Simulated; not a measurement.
**A bilayer of two SnO sheets of the puckered type, the upper one turned by 180 degrees about the normal: a line through a two-coordinate scan**

Aim: follow the energy of a bilayer of two SnO sheets of the puckered type, the upper one turned by 180 degrees about the normal (8 atoms in the cell) along one coordinate, slide of the upper layer along the first cell vector, from Sn6 above Sn1, with the other held at slide of the upper layer along the second cell vector, from Sn6 above Sn1 = 0.500.

Program: an electronic-structure code. Level of theory: DFT PBE+D3(BJ), scalar-relativistic, plane waves, PAW. These are calculated values, not measurements.

1 further run of the same task is left out (set aside as unsound or not needed).

## (1) Starting point

Symmetry: P2_1/m, No. 11, monoclinic system. Conventional cell: a = 3.933 Å, b = 3.378 Å, c = 22.829 Å, α = 90.00°, β = 90.00°, γ = 90.00°. Sn (site symmetry m) is surrounded by 3 O at 2.15 to 2.17 Å. O (site symmetry m) is surrounded by 3 Sn at 2.15 to 2.17 Å.

As a file:

```cif
data_structure
_symmetry_space_group_name_H-M 'P2_1/m'
_symmetry_Int_Tables_number 11
_cell_length_a 3.9331
_cell_length_b 3.3776
_cell_length_c 22.8292
_cell_angle_alpha 90.000
_cell_angle_beta 90.000
_cell_angle_gamma 90.000
_cell_volume 303.27
loop_
_atom_site_label
_atom_site_type_symbol
_atom_site_symmetry_multiplicity
_atom_site_Wyckoff_symbol
_atom_site_fract_x
_atom_site_fract_y
_atom_site_fract_z
_atom_site_occupancy
Sn1 Sn 2 e 0.00000 0.25000 0.91742 1
Sn2 Sn 2 e 0.50000 0.75000 0.80078 1
O1 O 2 e 0.30274 0.75000 0.88858 1
O2 O 2 e 0.80274 0.25000 0.82965 1
```

This is the geometry of the first run shown, built on a cell relaxed beforehand with the same method.

## (2) The scan

Atoms count from 1 in the order of the input.

The upper layer of a bilayer is slid over the lower one; relaxed at each slide: the heights of all atoms; the origin of the map has Sn6 above Sn1.

The axes are (1) slide of the upper layer along the first cell vector, from Sn6 above Sn1: 6 values from 0.000 to 0.833, periodic; (2) slide of the upper layer along the second cell vector, from Sn6 above Sn1: 6 values from 0.000 to 0.833, periodic.

Relaxed at each point: the heights of all atoms. Points are written as (first, second).

The two vectors of the plane (Å): (3.933, 0.000, 0.000); (0.000, 3.378, 0.000).

## (3) Point (0/6, 3/6) of the map's two axes

input.yaml reads:

```yaml
crystal:
  lattice:
    - [3.9330717442, 0.0, 0.0]
    - [0.0, 3.377583, 0.0]
    - [0.0, 0.0, 22.829212612]
  atoms:
    - { symbol: Sn, position: [0.1286298815, 0.25, 0.313761846] }
    - { symbol: Sn, position: [0.6286298815, 0.75, 0.1971158654] }
    - { symbol: O, position: [0.4313701185, 0.75, 0.2849211366] }
    - { symbol: O, position: [-0.0686298815, 0.25, 0.22598766] }
    - { symbol: Sn, position: [0.6286298815, 1.25, 0.595557108] }
    - { symbol: Sn, position: [0.1286298815, 0.75, 0.4789128394] }
    - { symbol: O, position: [0.3258896445, 0.75, 0.5666840304] }
    - { symbol: O, position: [0.8258896445, 1.25, 0.5077550125] }
basis:
  ecutwfc: 420
kpoints:
  mp_grid: { grid: [7, 8, 1] }
hamiltonian:
  xc: pbe
  dispersion: d3bj
scf:
  occupations: { method: gaussian, width: 0.05 }
output:
  forces: true
  eigenvalues: true
relax:
  adjacent_minimum: "off"
  f_tol: 0.003
  max_steps: 20
  constraints: [{ site: 1 }, { sites: [0, 2, 3, 4, 5, 6, 7], fix: xy }]
efield:
  axis: 3
  dipole_correction: true
  ramp_width: 0.04
```

Command:

```sh
> dft run input.yaml --threads 2 --pin off --max-ram 6144MiB --backend cpu --events-out ev --progress --plain --runs-dir out
```

What it wrote:

```text
Warning: RAYON_NUM_THREADS=2 ignored (pool sized by the plan → 2); use --threads N
Engine: dft, x86_64-unknown-linux-gnu
Pseudopotentials: kind: paw
Pseudopotential: Sn, paw, valence charge 14, recommended cutoff 420 eV (normal), Sn.paw
Pseudopotential: O, paw, valence charge 6, recommended cutoff 420 eV (normal), O.paw
Functional definition: PBE
  parameter kappa = 0.804
  parameter beta = 0.06672455060314922
  exchange = pbe_x(kappa = kappa, mu = beta*pi^2/3)
  correlation = pbe_c(beta = beta)
Crystal: 8 atoms, lattice volume = 303.270 Å³
Basis set: ecut = 420 eV, 5987 PW (Γ), exchange–correlation on 54×48×320 points (8 copies of the dense FFT grid, shifted against one another)
Bands: 48, of which v1, the nominal top of the filled ones, is band 40 counted from 1 (39 counted from 0)
Symmetry: 2 space group operations
k-points: 20 of 56 (time reversal used)
Non-local potential: Sn, projectors of the file, l = 0: 2, l = 1: 2, l = 2: 2, l = 3: 2
Non-local potential: O, projectors of the file, l = 0: 2, l = 1: 2, l = 2: 1
PAW form: soft (Blöchl's): semilocal exchange-correlation on the pseudo side does not see the compensation charge
PAW one-centre angular grid: Sn, 590 points (default); XC on 64 Gauss nodes
PAW one-centre angular grid: O, 110 points (default); XC on 64 Gauss nodes
Initial density: superposition of atomic densities (neutral atoms: chi_scale 0, normalization atom), corrected by the library's trained network
Initial wavefunctions: pseudopotential atomic-orbital guess
Functional: x = pbe(κ = 0.804, μ = 0.2195149727645171), c = pbe(β = 0.06672455060314922)
SCF iter   1: F=—  HF=-26367.506229 eV  |F-HF|=—  |Δ(HF+E_count)|=         —  Δρ=2.02e-3  dr2=5.37e-2  ethr=1.77e-3  p=0.000 e·Å  D=3.49e-7 V/Å  ΔV_dip=-0.00 eV  dr2_dipole=1.72e-8  V_vac-E_F(+/−)=3.86/3.86 eV  ⟨swp⟩=7.0  Hψ=3959  notcnv=0
efield: sawtooth ramp at fractional position 0.8763 (placed from the atoms, in the widest stretch of the axis that holds none; the zero of the levels goes with the place), width 0.0400; the density the first Hamiltonian is built on has a dipole p = 0.000 e·Å; the dipole correction subtracts the counter field D = 3.49e-7 V/Å, which shifts the + side's vacuum level by -0.00 eV against the − side's; the planar-averaged density in the ramp window peaks in size at 5.1e-5 e/Å³
preconditioner: auto → Resta (q_TF=auto, 2.185 Å⁻¹)  ε∞=2.2  [insulator: Δε(μ)=2.108 eV  Ē_g=17.458 eV  σ=0.050 eV  W_gap=1.00  n_scr=54 (ndim 8)  ℏωp=19.1 eV  f_vac=0.471  D(μ)=0.00/eV (n_scr^D=0)  ε∞_Penn≈2.2  vacuum switching on, ρ_ref=2.2e-2 e/Å³]
SCF iter   2: F=—  HF=-26367.503156 eV  |F-HF|=—  |Δ(HF+E_count)|=   3.07e-3  Δρ=1.98e-3  dr2=1.27e-2  ethr=6.72e-5  p=-0.000 e·Å  D=-3.50e-5 V/Å  ΔV_dip=0.00 eV  dr2_dipole=2.91e-8  V_vac-E_F(+/−)=4.23/4.23 eV  ⟨swp⟩=3.2  Hψ=2003  notcnv=0  defer=61
SCF iter   3: F=—  HF=-26367.501197 eV  |F-HF|=—  |Δ(HF+E_count)|=   1.96e-3  Δρ=5.77e-4  dr2=1.05e-3  ethr=1.59e-5  p=-0.000 e·Å  D=-4.02e-6 V/Å  ΔV_dip=0.00 eV  dr2_dipole=1.62e-10  V_vac-E_F(+/−)=4.17/4.17 eV  ⟨swp⟩=2.0  Hψ=1274  notcnv=0  defer=61
SCF iter   4: F=—  HF=-26367.501431 eV  |F-HF|=—  |Δ(HF+E_count)|=   2.34e-4  Δρ=2.77e-4  dr2=2.36e-4  ethr=1.31e-6  p=0.000 e·Å  D=3.43e-6 V/Å  ΔV_dip=-0.00 eV  dr2_dipole=4.77e-10  V_vac-E_F(+/−)=4.20/4.21 eV  ⟨swp⟩=2.0  Hψ=1216  notcnv=0  defer=61
SCF iter   5: F=—  HF=-26367.501509 eV  |F-HF|=—  |Δ(HF+E_count)|=   7.73e-5  Δρ=9.84e-5  dr2=2.64e-5  ethr=2.95e-7  p=-0.000 e·Å  D=-2.31e-6 V/Å  ΔV_dip=0.00 eV  dr2_dipole=1.04e-10  V_vac-E_F(+/−)=4.23/4.23 eV  ⟨swp⟩=2.0  Hψ=1265  notcnv=0  defer=61
SCF iter   6: F=—  HF=-26367.501525 eV  |F-HF|=—  |Δ(HF+E_count)|=   1.66e-5  Δρ=4.88e-5  dr2=6.35e-6  ethr=3.30e-8  p=0.000 e·Å  D=4.62e-8 V/Å  ΔV_dip=-0.00 eV  dr2_dipole=2.37e-11  V_vac-E_F(+/−)=4.23/4.23 eV  ⟨swp⟩=2.0  Hψ=1282  notcnv=0  defer=61
SCF iter   7: F=—  HF=-26367.501526 eV  |F-HF|=—  |Δ(HF+E_count)|=   9.35e-7  Δρ=1.58e-5  dr2=6.79e-7  ethr=7.94e-9  p=-0.000 e·Å  D=-7.70e-7 V/Å  ΔV_dip=0.00 eV  dr2_dipole=2.50e-14  V_vac-E_F(+/−)=4.23/4.23 eV  ⟨swp⟩=2.0  Hψ=1216  notcnv=0  defer=61
SCF iter   8: F=-26367.501527 eV  HF=-26367.501527 eV  |F-HF|=8.42e-8  |Δ(HF+E_count)|=   5.86e-7  Δρ=4.11e-6  dr2=3.86e-8  ethr=2.81e-10  p=-0.000 e·Å  D=-9.33e-7 V/Å  ΔV_dip=0.00 eV  dr2_dipole=5.61e-13  V_vac-E_F(+/−)=4.23/4.23 eV  ⟨swp⟩=13.2  Hψ=4702  notcnv=0
SCF 1 converged in 8 iterations: F = -26367.501527 eV  dr2 = 3.86e-8
relax step   1: F+E_penalty+E_count = -26367.50152678 eV  Δ(F+E_penalty+E_count) = +0.000e0 eV  max|allowed force component| = 4.598e-2 eV/Å  Δτ_max = 0.0000 Å  (8 SCF iters, dr2 threshold 2.25e-7 eV, accepted)
[... 15 lines left out ...]
relax step   2: F+E_penalty+E_count = -26367.50510992 eV  Δ(F+E_penalty+E_count) = -3.583e-3 eV  max|allowed force component| = 5.658e-2 eV/Å  Δτ_max = 0.1201 Å  (9 SCF iters, dr2 threshold 1.32e-7 eV, accepted)
[... 11 lines left out ...]
relax step   3: F+E_penalty+E_count = -26367.50595061 eV  Δ(F+E_penalty+E_count) = -8.407e-4 eV  max|allowed force component| = 2.111e-2 eV/Å  Δτ_max = 0.0595 Å  (8 SCF iters, dr2 threshold 2.00e-7 eV, accepted)
[... 9 lines left out ...]
relax step   4: F+E_penalty+E_count = -26367.50599955 eV  Δ(F+E_penalty+E_count) = -4.894e-5 eV  max|allowed force component| = 4.122e-3 eV/Å  Δτ_max = 0.0028 Å  (6 SCF iters, dr2 threshold 6.20e-8 eV, accepted)
[... 9 lines left out ...]
relax step   5: F+E_penalty+E_count = -26367.50600121 eV  Δ(F+E_penalty+E_count) = -1.655e-6 eV  max|allowed force component| = 1.212e-4 eV/Å  Δτ_max = 0.0012 Å  (6 SCF iters, accepted)
SCF converged after 6 iterations
Free energy (F): -26367.506001 eV
Harris-Foulkes:  -26367.506001 eV  (|F-HF|=1.49e-10)
Internal energy: -26367.506001 eV  (E = F + TS)
E sigma→0 (E₀):  -26367.506001 eV
Fermi energy:    2.176912 eV
Dipole field:    D = 0.000005 V/Å  (p = 0.000008 e·Å, saw-weighted, corrected)
Work function:   Φ+ = 4.2458 eV   Φ− = 4.2459 eV
Levels:          The Fermi level and band energies are counted from a zero that moves with the ramp; work functions are not
--- Per-component energies (eV) ---
  E_band       = -960.567473
  E_kinetic    = 1442.408466
  E_local      = -46110.148066  (includes V_loc(G=0)·N_el)
  E_nonlocal   = 63.267639
  E_hartree    = 22980.333879
  E_xc         = -1824.790602
  E_vxc        = -759.050169  (∫ρ·V_xc dr)
  E_paw        = -17173.913800  (= ΣΔE_a)
  E_vpaw       = -1557.724394  (= ΣTr[D̂ρ^β])
  E_aug_tail   = 0.009634  (compensation charges beyond the density's cutoff)
  E_efield     = 0.000000  (sawtooth field / dipole correction)
  E_vefield    = 0.000033  (∫n·V_field dr)
  E_ewald      = 14256.703163
  E_disp       = -1.376313  (pairwise vdW)
  E_smearing   = -0.000000  (= −TS)
  E_closure    = 0.000000  (closes the sum)
  Σ components = -26367.506001   (vs F -26367.506001, Δ=0.00e0)
--- Forces (eV/Å), atoms counted from 1 ---
  atom   1  Sn    -0.05497222    -0.00000000    -0.00003624
  atom   2  Sn    -0.02222179    -0.00000000     0.00035933
  atom   3  O      0.02875169     0.00000000    -0.00001123
  atom   4  O      0.01640651     0.00000000     0.00002679
  atom   5  Sn     0.02224534     0.00000000    -0.00006427
  atom   6  Sn     0.05498614     0.00000000    -0.00012124
  atom   7  O     -0.01644900    -0.00000000    -0.00004690
  atom   8  O     -0.02874834    -0.00000000    -0.00009214
  max |Σ_I F_I| component: 1.41e-5 eV/Å
--- Band table (eV; the first three rows and the last of 20) ---
  k-point 0: bands = ["-19.5260", "-19.5252", "-19.2199", "-19.2188", "-19.1491", "-19.1465", "-19.1145", "-19.1140", "-19.0870", "-19.0868", "-19.0648", "-19.0606", "-19.0259", "-19.0253", "-19.0211", "-19.0156", "-18.9834", "-18.9827", "-18.9707", "-18.9676", "-17.1692", "-17.1668", "-15.3737", "-15.3684", "-6.0184", "-5.8084", "-3.5877", "-2.9356", "-2.6657", "-2.6539", "-2.2726", "-2.2654", "-2.1350", "-2.0027", "-0.9923", "-0.9873", "-0.3941", "-0.2914", "0.4844", "1.1976", "4.5218", "4.6103", "4.7310", "5.6080", "6.0802", "6.6424", "6.6593", "7.1974"]
[... 3 lines left out ...]
--- Relaxed structure (5 steps of the walk, 5 accepted, 0 SCFs on fresh bases) ---
  F+E_penalty+E_count = -26367.50600121 eV   max|allowed force component| = 1.212e-4 eV/Å
  atoms:
    - { symbol: Sn, position: [0.12862988149999996, 0.24999999999999997, 0.31375928935462855] }
    - { symbol: Sn, position: [0.6286298814999999, 0.75, 0.1971158654] }
    - { symbol: O, position: [0.43137011849999995, 0.75, 0.2849329372103097] }
    - { symbol: O, position: [-0.06862988149999999, 0.24999999999999997, 0.22596053316507617] }
    - { symbol: Sn, position: [0.6286298814999999, 1.2499999999999998, 0.5878831356163084] }
    - { symbol: Sn, position: [0.12862988149999996, 0.75, 0.4712410001711012] }
    - { symbol: O, position: [0.32588964449999996, 0.75, 0.5590391009903991] }
    - { symbol: O, position: [0.8258896444999999, 1.2499999999999998, 0.5000670059256316] }
```

Wall time 34 s (2 threads of Intel Xeon 6975P-C (Granite Rapids), shared host); peak memory 0.68 GiB.

The steps of the relaxation:

| step | energy from step 1 (eV/cell) | largest force component (eV/Å) |
| --- | --- | --- |
| 1 | 0.0000 | 0.0460 |
| 2 | -0.0036 | 0.0566 |
| 3 | -0.0044 | 0.0211 |
| 4 | -0.0045 | 0.0041 |
| 5 | -0.0045 | 0.0001 |

Step 1 is the start.

A dipole layer in the vacuum cancels the field that periodic copies would set up if the slab's two faces differ.

Atoms 2 (counted from 1; the input counts from 0) are held at their places.

Read from this run: gap on the mesh 1.96 eV; ionisation potential 5.23 eV; electron affinity 3.27 eV.

## (4) The run at (1/6, 3/6) of the map's two axes

input.yaml reads:

```yaml
crystal:
  lattice:
    - [3.9330717442, 0.0, 0.0]
    - [0.0, 3.377583, 0.0]
    - [0.0, 0.0, 22.829212612]
  atoms:
    - { symbol: Sn, position: [0.1286298815, 0.25, 0.3137592894] }
    - { symbol: Sn, position: [0.6286298815, 0.75, 0.1971158654] }
    - { symbol: O, position: [0.4313701185, 0.75, 0.2849329372] }
    - { symbol: O, position: [-0.0686298815, 0.25, 0.2259605332] }
    - { symbol: Sn, position: [0.7952965482, 1.25, 0.5878831356] }
    - { symbol: Sn, position: [0.2952965482, 0.75, 0.4712410002] }
    - { symbol: O, position: [0.4925563112, 0.75, 0.559039101] }
    - { symbol: O, position: [0.9925563112, 1.25, 0.5000670059] }
basis:
  ecutwfc: 420
kpoints:
  mp_grid: { grid: [7, 8, 1] }
hamiltonian:
  xc: pbe
  dispersion: d3bj
scf:
  occupations: { method: gaussian, width: 0.05 }
output:
  forces: true
  eigenvalues: true
relax:
  adjacent_minimum: "off"
  f_tol: 0.003
  max_steps: 20
  constraints: [{ site: 1 }, { sites: [0, 2, 3, 4, 5, 6, 7], fix: xy }]
efield:
  axis: 3
  dipole_correction: true
  ramp_width: 0.04
```

Command:

```sh
> dft run input.yaml --threads 2 --pin off --max-ram 6144MiB --backend cpu --events-out ev --progress --plain --runs-dir out
```

What it wrote:

```text
[... 82 lines left out ...]
SCF 5 converged in 6 iterations: F = -26367.538405 eV  dr2 = 1.27e-9
relax step   5: F+E_penalty+E_count = -26367.53840545 eV  Δ(F+E_penalty+E_count) = -4.597e-6 eV  max|allowed force component| = 2.608e-3 eV/Å  Δτ_max = 0.0018 Å  (6 SCF iters, accepted)
SCF converged after 6 iterations
Free energy (F): -26367.538405 eV
Harris-Foulkes:  -26367.538405 eV  (|F-HF|=6.91e-11)
Internal energy: -26367.538405 eV  (E = F + TS)
E sigma→0 (E₀):  -26367.538405 eV
Fermi energy:    2.226556 eV
Dipole field:    D = 0.000013 V/Å  (p = 0.000022 e·Å, saw-weighted, corrected)
Work function:   Φ+ = 4.1910 eV   Φ− = 4.1913 eV
Levels:          The Fermi level and band energies are counted from a zero that moves with the ramp; work functions are not
--- Per-component energies (eV) ---
  E_band       = -961.470285
  E_kinetic    = 1442.331314
  E_local      = -47901.927115  (includes V_loc(G=0)·N_el)
  E_nonlocal   = 63.316613
  E_hartree    = 23875.948118
  E_xc         = -1824.684277
  E_vxc        = -758.952849  (∫ρ·V_xc dr)
  E_paw        = -17174.176795  (= ΣΔE_a)
  E_vpaw       = -1558.143221  (= ΣTr[D̂ρ^β])
  E_aug_tail   = 0.009625  (compensation charges beyond the density's cutoff)
  E_efield     = 0.000000  (sawtooth field / dipole correction)
  E_vefield    = 0.000093  (∫n·V_field dr)
  E_ewald      = 15153.042499
  E_disp       = -1.398386  (pairwise vdW)
  E_smearing   = -0.000000  (= −TS)
  E_closure    = -0.000000  (closes the sum)
  Σ components = -26367.538405   (vs F -26367.538405, Δ=0.00e0)
--- Forces (eV/Å), atoms counted from 1 ---
  atom   1  Sn    -0.05270522    -0.00000000    -0.00102387
  atom   2  Sn    -0.01850867    -0.00000000     0.00052726
  atom   3  O     -0.00478813     0.00000000    -0.00225238
  atom   4  O      0.01533185     0.00000000     0.00260804
  atom   5  Sn     0.01800327     0.00000000    -0.00041347
  atom   6  Sn     0.05224181     0.00000000     0.00038069
  atom   7  O     -0.01476381    -0.00000000    -0.00117358
  atom   8  O      0.00519156    -0.00000000     0.00136201
  max |Σ_I F_I| component: 1.47e-5 eV/Å
--- Band table (eV; the first three rows and the last of 20) ---
  k-point 0: bands = ["-19.5389", "-19.5385", "-19.2346", "-19.2329", "-19.1646", "-19.1595", "-19.1332", "-19.1329", "-19.0960", "-19.0957", "-19.0791", "-19.0725", "-19.0457", "-19.0407", "-19.0405", "-19.0315", "-18.9930", "-18.9917", "-18.9809", "-18.9782", "-17.1778", "-17.1740", "-15.3799", "-15.3698", "-6.0747", "-5.8067", "-3.6681", "-2.8934", "-2.6694", "-2.6522", "-2.2807", "-2.2701", "-2.1494", "-1.9908", "-0.9946", "-0.9871", "-0.4032", "-0.2823", "0.4900", "1.2091", "4.5302", "4.6114", "4.7131", "5.7003", "6.1092", "6.6154", "6.6638", "7.0386"]
[... 3 lines left out ...]
--- Relaxed structure (5 steps of the walk, 5 accepted, 0 SCFs on fresh bases) ---
  F+E_penalty+E_count = -26367.53840545 eV   max|allowed force component| = 2.608e-3 eV/Å
  atoms:
    - { symbol: Sn, position: [0.12862988149999996, 0.24999999999999997, 0.3138150336527119] }
    - { symbol: Sn, position: [0.6286298814999999, 0.75, 0.1971158654] }
    - { symbol: O, position: [0.43137011849999995, 0.75, 0.28479867852251645] }
    - { symbol: O, position: [-0.06862988149999999, 0.24999999999999997, 0.2260254433171671] }
    - { symbol: Sn, position: [0.7952965481999998, 1.2499999999999998, 0.5800550777020991] }
    - { symbol: Sn, position: [0.29529654819999995, 0.75, 0.4633574074628719] }
    - { symbol: O, position: [0.49255631119999993, 0.75, 0.551139720651856] }
    - { symbol: O, position: [0.9925563111999998, 1.2499999999999998, 0.4923777640034139] }
```

Run time: 32 s. Hardware: 2 threads of Intel Xeon 6975P-C (Granite Rapids), shared host; peak memory 0.68 GiB.

The relaxation lowered the energy by 0.006 eV over 5 steps; the largest move was 0.18 Å.

This gives gap on the mesh 2.03 eV; ionisation potential 5.21 eV; electron affinity 3.17 eV.

(Continued in part 2 of 4.)
